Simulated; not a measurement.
# A Si vacancy in beta-Si3N4, 41 atoms, charge −4, part 4 of 4

unnamed code, PAW. The steps go on from the part before.

### 5 Single point with HSE06

Contents of in.yaml:

```yaml
crystal:
  lattice:
    - [7.624715, 0.000000, 0.000000]
    - [-3.812357, 6.603197, 0.000000]
    - [0.000000, 0.000000, 8.731299]
  atoms:
    - { symbol: Si, position: [0.173172, 0.762605, 0.084321] }
    - { symbol: Si, position: [0.174951, 0.768089, 0.417902] }
    - { symbol: Si, position: [0.176760, 0.766676, 0.748175] }
    - { symbol: Si, position: [0.231661, 0.399739, 0.098789] }
    - { symbol: Si, position: [0.259163, 0.422144, 0.773699] }
    - { symbol: Si, position: [0.591313, 0.824163, 0.077886] }
    - { symbol: Si, position: [0.579013, 0.818176, 0.423734] }
    - { symbol: Si, position: [0.605448, 0.837591, 0.739874] }
    - { symbol: Si, position: [0.818276, 0.221104, 0.240190] }
    - { symbol: Si, position: [0.076376, 0.339155, 0.542889] }
    - { symbol: Si, position: [0.837719, 0.239553, 0.897858] }
    - { symbol: Si, position: [0.759960, 0.587207, 0.248497] }
    - { symbol: Si, position: [0.759772, 0.587549, 0.579274] }
    - { symbol: Si, position: [0.768432, 0.592441, 0.913245] }
    - { symbol: Si, position: [0.404855, 0.179010, 0.249178] }
    - { symbol: Si, position: [0.408238, 0.183118, 0.580208] }
    - { symbol: Si, position: [0.412537, 0.170276, 0.917068] }
    - { symbol: N, position: [0.330619, 0.661299, 0.081701] }
    - { symbol: N, position: [0.321092, 0.665456, 0.434841] }
    - { symbol: N, position: [0.344702, 0.676512, 0.763629] }
    - { symbol: N, position: [0.667355, 0.329743, 0.238310] }
    - { symbol: N, position: [0.651518, 0.341513, 0.581429] }
    - { symbol: N, position: [0.672524, 0.333300, 0.911540] }
    - { symbol: N, position: [0.335108, 0.022896, 0.081489] }
    - { symbol: N, position: [0.319129, 0.032943, 0.415206] }
    - { symbol: N, position: [0.330417, 0.028746, 0.750332] }
    - { symbol: N, position: [0.969687, 0.294995, 0.071166] }
    - { symbol: N, position: [0.966868, 0.287359, 0.385056] }
    - { symbol: N, position: [0.001676, 0.332142, 0.743639] }
    - { symbol: N, position: [0.704712, 0.673989, 0.078172] }
    - { symbol: N, position: [0.704382, 0.676220, 0.411028] }
    - { symbol: N, position: [0.699867, 0.670752, 0.751659] }
    - { symbol: N, position: [0.654515, 0.959007, 0.244460] }
    - { symbol: N, position: [0.677286, 0.963717, 0.579316] }
    - { symbol: N, position: [0.678569, 0.975369, 0.911113] }
    - { symbol: N, position: [0.025873, 0.700503, 0.247730] }
    - { symbol: N, position: [0.026476, 0.704139, 0.584803] }
    - { symbol: N, position: [0.030288, 0.699582, 0.915775] }
    - { symbol: N, position: [0.323920, 0.340127, 0.243457] }
    - { symbol: N, position: [0.273914, 0.311898, 0.605605] }
    - { symbol: N, position: [0.313114, 0.330580, 0.929758] }
  symmetry: { detect: false }
kpoints:
  mp_grid: { grid: [1, 1, 1], shift: [0.25, 0.25, 0.25] }
hamiltonian:
  xc: hse06
total_charge: -4
scf:
  occupations: { method: fermi_dirac, width: 0.01 }
output:
  forces: true
  eigenvalues: true
  populations: true
  charged_corrections: { epsilon: 8 }
  eigenstates: { kpoints: [[0.25, 0.25, 0.25]], e_range: [-6.0, 6.0], localisation: true }
```

Launch:

```console
$ dft run in.yaml --threads 4 --pin off --max-ram 42750MiB --runs-dir r --events-out ev --progress --plain --backend cuda --devices 0, --max-vram 37GiB
```

What it wrote:

```text
Pseudopotentials: kind: paw
Functional definition: HSE06
  parameter a = 0.25
  parameter omega = 0.11/bohr
  exchange = pbe_x - a*pbe_x_sr(omega) + a*exact_x_sr(omega)
  correlation = pbe_c
Crystal: 41 atoms, lattice volume = 439.599 Å³
Basis set: ecut = 420 eV, 8663 PW (Γ), exchange–correlation on 108×108×120 points (8 copies of the dense FFT grid, shifted against one another)
Bands: 137, of which v1, the nominal top of the filled ones, is band 96 counted from 1 (95 counted from 0)
Symmetry: 1 space group operations
k-points: 1
Non-local potential: Si, projectors of the file, l = 0: 2, l = 1: 2, l = 2: 2
Non-local potential: N, projectors of the file, l = 0: 2, l = 1: 2, l = 2: 1
PAW form: soft (Blöchl's): semilocal exchange-correlation on the pseudo side does not see the compensation charge
PAW frozen core: Si, regenerated for the run's functional, and the local potential with it (the file was generated under x = pbe(κ = 0.804, μ = 0.2195149727645171), c = pbe(β = 0.06672455060314922))
PAW frozen core: N, regenerated for the run's functional, and the local potential with it (the file was generated under x = pbe(κ = 0.804, μ = 0.2195149727645171), c = pbe(β = 0.06672455060314922))
PAW one-centre angular grid: Si, 110 points (default); XC on 64 Gauss nodes
PAW one-centre angular grid: N, 110 points (default); XC on 64 Gauss nodes
Initial density: superposition of atomic densities (neutral atoms scaled as one to the charged cell's electrons: chi_scale 0, normalization atom), corrected by the library's trained network
Initial wavefunctions: pseudopotential atomic-orbital guess
Functional: x = pbe(κ = 0.804, μ = 0.2195149727645171), c = pbe(β = 0.06672455060314922), warm-up for x = pbe(κ = 0.804, μ = 0.2195149727645171) + 0.25 (exact − pbe) at short range (hse, ω = 0.20786987370883472 Å⁻¹), c = pbe(β = 0.06672455060314922); HSE06 as pw.x's `hse` composes it (authors' and Libxc's form: `xc: wpbeh`)
SCF iter   1: F=—  HF=-20024.536083 eV  |F-HF|=—  |Δ(HF+E_count)|=         —  Δρ=2.70e-2  dr2=5.01e0  ethr=1.77e-3  ⟨swp⟩=13.0  Hψ=769  notcnv=0
preconditioner: auto → none  [insulator: Δε(μ)=3.508 eV  Ē_g=13.851 eV  σ=0.010 eV  W_gap=1.00  n_scr=96 (ndim 8)  ℏωp=24.5 eV  f_vac=0.034  D(μ)=0.00/eV (n_scr^D=0)]
SCF iter   2: F=—  HF=-20023.682046 eV  |F-HF|=—  |Δ(HF+E_count)|=   8.54e-1  Δρ=1.87e-2  dr2=2.60e0  ethr=1.77e-3  ⟨swp⟩=7.0  Hψ=473  notcnv=0
iter 3 solved again at ethr=5.10e-5 eV; its pass at ethr=1.36e-3 eV (dr2=9.78e-2 eV) is discarded
SCF iter   3: F=—  HF=-20023.092950 eV  |F-HF|=—  |Δ(HF+E_count)|=   5.89e-1  Δρ=4.62e-3  dr2=9.72e-2  ethr=5.10e-5  ⟨swp⟩=3.0  Hψ=690  notcnv=0
SCF iter   4: F=—  HF=-20023.071320 eV  |F-HF|=—  |Δ(HF+E_count)|=   2.16e-2  Δρ=2.42e-3  dr2=1.36e-2  ethr=5.06e-5  ⟨swp⟩=7.0  Hψ=381  notcnv=0
SCF iter   5: F=—  HF=-20023.070828 eV  |F-HF|=—  |Δ(HF+E_count)|=   4.92e-4  Δρ=7.15e-4  dr2=1.86e-3  ethr=7.08e-6  ⟨swp⟩=7.0  Hψ=379  notcnv=0
SCF iter   6: F=-20023.070720 eV  HF=-20023.070706 eV  |F-HF|=1.46e-5  |Δ(HF+E_count)|=   1.22e-4  Δρ=2.51e-4  dr2=1.46e-4  ethr=9.66e-7  ⟨swp⟩=6.0  Hψ=350  notcnv=0
SCF 1 stopped early in 6 iterations: F = -20023.070720 eV  dr2 = 1.46e-4
Initial density: handed on by an earlier stage of this run
Initial wavefunctions: those handed on with the density
Functional: x = pbe(κ = 0.804, μ = 0.2195149727645171) + 0.25 (exact − pbe) at short range (hse, ω = 0.20786987370883472 Å⁻¹), c = pbe(β = 0.06672455060314922); HSE06 as pw.x's `hse` composes it (authors' and Libxc's form: `xc: wpbeh`)
Exchange kernel: α = 0.2500, screened, ω = 0.2079 Å⁻¹, Wigner–Seitz truncation, v(0) = 745.9571 eV·Å³, q-mesh 1×1×1, nearest image of the exchange supercell L = 7.62 Å, pair-density grid 36×36×45, without the augmentation charges, whose exchange is taken in its separable form (sized by the pseudopotential files, 45×45×60 at the most)
Frozen-core exchange: fock
SCF iter   1: F=—  HF=-20032.079288 eV  |F-HF|=—  |Δ(HF+E_count)|=         —  Δρ=6.95e-3  dr2=1.50e-1  ethr=7.61e-7  ⟨swp⟩=11.0  Hψ=807  notcnv=0
preconditioner: auto → none  [insulator: Δε(μ)=4.886 eV  Ē_g=16.086 eV  σ=0.010 eV  W_gap=1.00  n_scr=96 (ndim 8)  ℏωp=24.5 eV  f_vac=0.029  D(μ)=0.00/eV (n_scr^D=0)]
SCF iter   2: F=—  HF=-20032.026782 eV  |F-HF|=—  |Δ(HF+E_count)|=   5.25e-2  Δρ=3.40e-3  dr2=2.86e-2  ethr=7.61e-7  ⟨swp⟩=6.0  Hψ=592  notcnv=0
SCF iter   3: F=—  HF=-20032.089471 eV  |F-HF|=—  |Δ(HF+E_count)|=   6.27e-2  Δρ=1.65e-3  dr2=1.60e-2  ethr=7.61e-7  ⟨swp⟩=6.0  Hψ=571  notcnv=0
SCF iter   4: F=—  HF=-20032.085145 eV  |F-HF|=—  |Δ(HF+E_count)|=   4.33e-3  Δρ=5.14e-4  dr2=2.41e-3  ethr=7.61e-7  ⟨swp⟩=5.0  Hψ=522  notcnv=0
SCF iter   5: F=—  HF=-20032.084557 eV  |F-HF|=—  |Δ(HF+E_count)|=   5.88e-4  Δρ=1.20e-4  dr2=1.63e-4  ethr=7.61e-7  ⟨swp⟩=5.0  Hψ=327  notcnv=0
SCF iter   6: F=—  HF=-20032.085490 eV  |F-HF|=—  |Δ(HF+E_count)|=   9.33e-4  Δρ=1.81e-4  dr2=1.70e-4  ethr=2.21e-8  ⟨swp⟩=6.0  Hψ=490  notcnv=0
SCF iter   7: F=-20032.085440 eV  HF=-20032.085442 eV  |F-HF|=2.63e-6  |Δ(HF+E_count)|=   4.81e-5  Δρ=1.72e-5  dr2=6.90e-6  ethr=2.21e-8  ⟨swp⟩=4.0  Hψ=330  notcnv=0
SCF 2 stopped early in 7 iterations: F = -20032.085440 eV  dr2 = 6.90e-6
  Residual-converged pass: ⟨swp⟩=4.0  Hψ=402  notcnv=0  max |occ|·‖R‖ = 4.4e-6 eV (tolerance 6.7e-6 eV)  dr2=6.98e-6  dr2_onsite=7.73e-8  max |Δocc| = 0.0e0
hybrid outer 1: dexx = +7.327e-2 eV, tail = 4.38e-5 eV
SCF iter   1: F=—  HF=-20032.084576 eV  |F-HF|=—  |Δ(HF+E_count)|=         —  Δρ=2.56e-5  dr2=2.70e-6  ethr=1.14e-7  ⟨swp⟩=8.0  Hψ=369  notcnv=0
preconditioner: auto → none  [insulator: Δε(μ)=4.780 eV  Ē_g=16.083 eV  σ=0.010 eV  W_gap=1.00  n_scr=96 (ndim 8)  ℏωp=24.5 eV  f_vac=0.031  D(μ)=0.00/eV (n_scr^D=0)]
SCF iter   2: F=—  HF=-20032.084575 eV  |F-HF|=—  |Δ(HF+E_count)|=   2.89e-7  Δρ=8.84e-6  dr2=1.65e-7  ethr=1.15e-9  ⟨swp⟩=3.0  Hψ=307  notcnv=0
SCF iter   3: F=—  HF=-20032.084576 eV  |F-HF|=—  |Δ(HF+E_count)|=   4.72e-7  Δρ=5.29e-6  dr2=1.19e-7  ethr=5.50e-11  ⟨swp⟩=8.0  Hψ=441  notcnv=0
SCF iter   4: F=—  HF=-20032.084576 eV  |F-HF|=—  |Δ(HF+E_count)|=   1.88e-8  Δρ=1.43e-6  dr2=1.23e-8  ethr=5.50e-11  ⟨swp⟩=3.0  Hψ=278  notcnv=0
SCF iter   5: F=-20032.084576 eV  HF=-20032.084576 eV  |F-HF|=2.51e-10  |Δ(HF+E_count)|=   1.93e-9  Δρ=5.12e-7  dr2=1.02e-9  ethr=4.43e-12  ⟨swp⟩=3.0  Hψ=292  notcnv=0
SCF 3 converged in 5 iterations: F = -20032.084576 eV  dr2 = 1.02e-9
  Residual-converged pass: ⟨swp⟩=2.0  Hψ=233  notcnv=0  max |occ|·‖R‖ = 1.7e-6 eV (tolerance 2.0e-6 eV)  dr2=1.04e-9  dr2_onsite=6.60e-11  max |Δocc| = 0.0e0
[... from here the SCF cycle lines were not kept, up to the last twenty ...]
hybrid outer 2: dexx = +4.924e-7 eV, tail = 5.51e-9 eV, Δε = 1.06e-3 eV (about 1.37e-5 eV left of the loop's levels), ΔF = 2.69e-3 eV/Å (tail 1.65e-4)
NSCF: frozen V_eff on 1 k-points
hybrid SCF converged: 2 outer / 12 inner (+6 warm-up), last move |dexx| = 4.92e-7 eV, tail = 5.51e-9 eV
Stability not checked: this state was not tested for a lower state beside it, because the functional holds exact exchange (a hybrid, or Hartree-Fock), whose exchange loop this test does not read (fock_operator; see scf.lower_state_search)
Free energy (F): -20032.084576 eV
Harris-Foulkes:  -20032.084576 eV  (|F-HF|=2.51e-10)
Internal energy: -20032.084576 eV  (E = F + TS)
E sigma→0 (E₀):  -20032.084576 eV
Fermi energy:    9.658763 eV
--- Per-component energies (eV) ---
  E_band       = -153.446167
  E_kinetic    = 4077.764455
  E_local      = -6583.277718  (includes V_loc(G=0)·N_el)
  E_nonlocal   = 1492.143209
  E_hartree    = 2204.669765
  E_xc         = -1992.220963
  E_vxc        = -2197.738421  (∫ρ·V_xc dr)
  E_exx        = -448.291321  (= α·E_x^exact, valence–valence)
  E_paw        = -11821.598224  (= ΣΔE_a)
  E_vpaw       = -455.097106  (= ΣTr[D̂ρ^β])
  E_aug_tail   = 0.002486  (compensation charges beyond the density's cutoff)
  E_ewald      = -6959.739764
  E_core_change = -1.536498  (= ΣΔE_core)
  E_smearing   = -0.000000  (= −TS)
  E_closure    = -0.000005  (closes the sum)
  E_deformation_potential = -62.858841  (in the stress; not in F)
  Σ components = -20032.084576   (vs F -20032.084576, Δ=0.00e0)
--- Forces (eV/Å), atoms counted from 1 ---
  atom   1  Si     0.02556063     0.06189680     0.01124698
  atom   2  Si     0.10282833     0.02208099     0.02394541
  atom   3  Si    -0.01548490     0.09487659     0.02112585
  atom   4  Si     0.16208810    -0.02787290     0.12318526
  atom   5  Si    -0.08772090    -0.09211447    -0.04834571
  atom   6  Si     0.02963420    -0.01512789     0.10783568
  atom   7  Si     0.00992294     0.01145326     0.10731914
  atom   8  Si     0.03764634     0.02699695    -0.12398011
  atom   9  Si     0.09817834     0.01813809     0.22585286
  atom  10  Si     0.08276114    -0.24686570    -0.28082183
  atom  11  Si    -0.03872344    -0.05859555     0.06168187
  atom  12  Si     0.03499286     0.04635230     0.03120661
  atom  13  Si     0.01744132    -0.13302586    -0.00177374
  atom  14  Si     0.00454312     0.03447222    -0.02062882
  atom  15  Si    -0.13485065     0.16035539     0.00087227
  atom  16  Si     0.08303697     0.08328169    -0.00194023
  atom  17  Si    -0.04409034     0.02304390     0.00485716
  atom  18  N     -0.04728323     0.04136570    -0.01522966
  atom  19  N     -0.14507592     0.29226033    -0.01550374
  atom  20  N      0.00101110    -0.05289385    -0.04239520
  atom  21  N     -0.02690300     0.01349045     0.01359047
  atom  22  N     -0.38122642     0.17440541    -0.01244311
  atom  23  N      0.01314013     0.02025005    -0.00732694
  atom  24  N     -0.04338346     0.02811591    -0.04510048
  atom  25  N      0.02300244     0.04198665    -0.00202165
  atom  26  N     -0.02106203     0.00910004     0.05878559
  atom  27  N     -0.02372198    -0.03302352    -0.01704125
  atom  28  N     -0.04508204     0.04502199     0.25999862
  atom  29  N      0.22427416     0.04080602    -0.02171469
  atom  30  N      0.04700774    -0.03440176    -0.02514843
  atom  31  N      0.07016905    -0.09254927    -0.01924442
  atom  32  N      0.06792647    -0.02375775     0.03783029
  atom  33  N      0.04392287    -0.00258013    -0.11460706
  atom  34  N     -0.05577062    -0.46246835     0.09780044
  atom  35  N      0.03209447    -0.01151868    -0.03478943
  atom  36  N      0.07246318     0.03409533    -0.03688350
  atom  37  N      0.09134546     0.02969910     0.02884355
  atom  38  N      0.03636750     0.02587614     0.00398632
  atom  39  N      0.05292863    -0.23281477    -0.36290677
  atom  40  N     -0.26811332     0.09949492     0.16724362
  atom  41  N     -0.08578759     0.04067170    -0.13735542
  max |Σ_I F_I| component: 2.25e-5 eV/Å
--- Charged-cell corrections in eV (Makov–Payne, q = -4.000 e, ε = 8.000) ---
  F (periodic)     = -20032.084576  (uncorrected; the corrections below are reported, never added to it)
  E_corr1          = +5.336599  (monopole, q²α_M/2εL)
  F Makov-Payne    = -20026.747976  (F + E_corr1; no measured alignment; for a localised charge, not one spread in a band: unchecked)
--- Band table (eV) ---
  k-point 0: bands = ["-12.8173", "-12.2936", "-12.2081", "-11.7622", "-11.4378", "-11.2865", "-10.9117", "-10.7750", "-10.5878", "-10.4398", "-10.3168", "-9.8879", "-9.8450", "-9.7300", "-9.6294", "-9.5583", "-9.3823", "-9.2966", "-9.1628", "-8.6111", "-8.4028", "-8.0943", "-7.8657", "-7.6570", "-3.7256", "-3.2793", "-2.9739", "-2.7252", "-2.4733", "-2.3609", "-2.2465", "-2.0010", "-1.7624", "-1.5360", "-1.2599", "-0.9454", "-0.8084", "-0.5436", "-0.3479", "-0.1781", "-0.0356", "0.1141", "0.3075", "0.3379", "0.4784", "0.5471", "0.8260", "0.9685", "1.1890", "1.2993", "1.3964", "1.5110", "1.6248", "1.6885", "1.7657", "1.8462", "1.9339", "2.0484", "2.1406", "2.2788", "2.4456", "2.5239", "2.7557", "2.8184", "2.9417", "3.0181", "3.1843", "3.2604", "3.4408", "3.5475", "3.6631", "3.8932", "3.9954", "4.0890", "4.2899", "4.5622", "4.6063", "4.6419", "4.7622", "4.8332", "4.9892", "5.1178", "5.2378", "5.3096", "5.4646", "5.5515", "5.6653", "5.8295", "6.0506", "6.2778", "6.4865", "6.6346", "6.8823", "6.9897", "7.1084", "7.2691", "12.0484", "12.8889", "13.0913", "13.1984", "13.4302", "13.5203", "13.6107", "13.7595", "13.8680", "13.9301", "14.0730", "14.2458", "14.2985", "14.3794", "14.6085", "14.6924", "14.9362", "14.9557", "15.0821", "15.1358", "15.3291", "15.4927", "15.5111", "15.6398", "15.8304", "15.9065", "16.0505", "16.1953", "16.2547", "16.4049", "16.4603", "16.6718", "16.7967", "16.8722", "17.0000", "17.1547", "17.2262", "17.3495", "17.5031", "17.5851", "17.6636"]
--- Löwdin populations: 41 sites ---
  site symbol       q [e]
     0     Si      2.5733
     1     Si      2.6145
     2     Si      2.5768
     3     Si      2.5821
     4     Si      2.5794
     5     Si      2.5669
     6     Si      2.6077
     7     Si      2.6144
     8     Si      2.5597
     9     Si      2.5705
    10     Si      2.5708
    11     Si      2.5605
    12     Si      2.6008
    13     Si      2.5663
    14     Si      2.5878
    15     Si      2.5830
    16     Si      2.5575
    17      N      6.0413
    18      N      6.0598
    19      N      6.0419
    20      N      6.0462
    21      N      6.0980
    22      N      6.0324
    23      N      6.0429
    24      N      6.0376
    25      N      6.0344
    26      N      6.0498
    27      N      6.0493
    28      N      6.0057
    29      N      6.0323
    30      N      6.0336
    31      N      6.0511
    32      N      6.0367
    33      N      6.0721
    34      N      6.0398
    35      N      6.0321
    36      N      6.0295
    37      N      6.0375
    38      N      6.0873
    39      N      6.0303
    40      N      6.0488
  spilling = 0.015924 (of n_electrons = 192.000000)
```

It took 6.3 s on 1 × NVIDIA H100 80GB HBM3 with 4 threads of AMD EPYC 7R13, shared host; peak host memory 1.7 GiB.

At the single k point (¼, ¼, ¼) the filled levels end at 7.269 eV and the empty ones begin at 12.048 eV, a spacing of 4.78 eV. This point lies off Γ, so the spacing can exceed the gap by much.

Frontier states and how far they spread:

| level (eV) | spin | filling | atoms sharing it | main element | its share | largest atom |
| --- | --- | --- | --- | --- | --- | --- |
| -0.39 | both | 2.00 | 6.7 | N | 0.87 | N22 (0.33) |
| -0.28 | both | 2.00 | 7.4 | N | 0.88 | N22 (0.31) |
| -0.16 | both | 2.00 | 8.1 | N | 0.89 | N19 (0.23) |
| 0.00 | both | 2.00 | 7.5 | N | 0.89 | N39 (0.26) |
| 4.78 | both | 0.00 | 7.0 | Si | 0.55 | Si10 (0.34) |

### 6 Summary of results

What follows sums up all 4 parts.

```
                   level         time  top filled to lowest empty (eV)
      PBEsol, relaxation  3.5 s (GPU)                             4.04
                   HSE06  5.8 s (GPU)                             5.54
HSE06, at the band's top  6.3 s (GPU)                             4.78
```

| quantity | value |
| --- | --- |
| relaxation | 6 recorded steps, 4.01 eV gained |
| largest shift | 0.24 Å (N39 and others alike) |
| barrier forwards, backwards | 3.43, 3.49 eV |
| jump | Si by 2.93 Å |
| band iterations | 19 |
| top less start by HSE06 | 3.69 eV |

**Reading.** The relaxation lowers the energy by 4.01 eV; the largest shift is 0.24 Å (N39 and others alike). Part of this undoes the random shake of the start. The PBEsol barrier is 3.43 eV forwards and 3.49 eV back, about 133 times kT at 300 K, without charge corrections. The cell's size and k points aren't converged for it. The program's check left the order of the top open. On the same two geometries HSE06 gives 3.69 eV. At the same k points, PBEsol gives a spacing 1.50 eV smaller than the 5.54 eV of HSE06. In a defect cell this spacing can involve defect levels, so it need not be the gap.
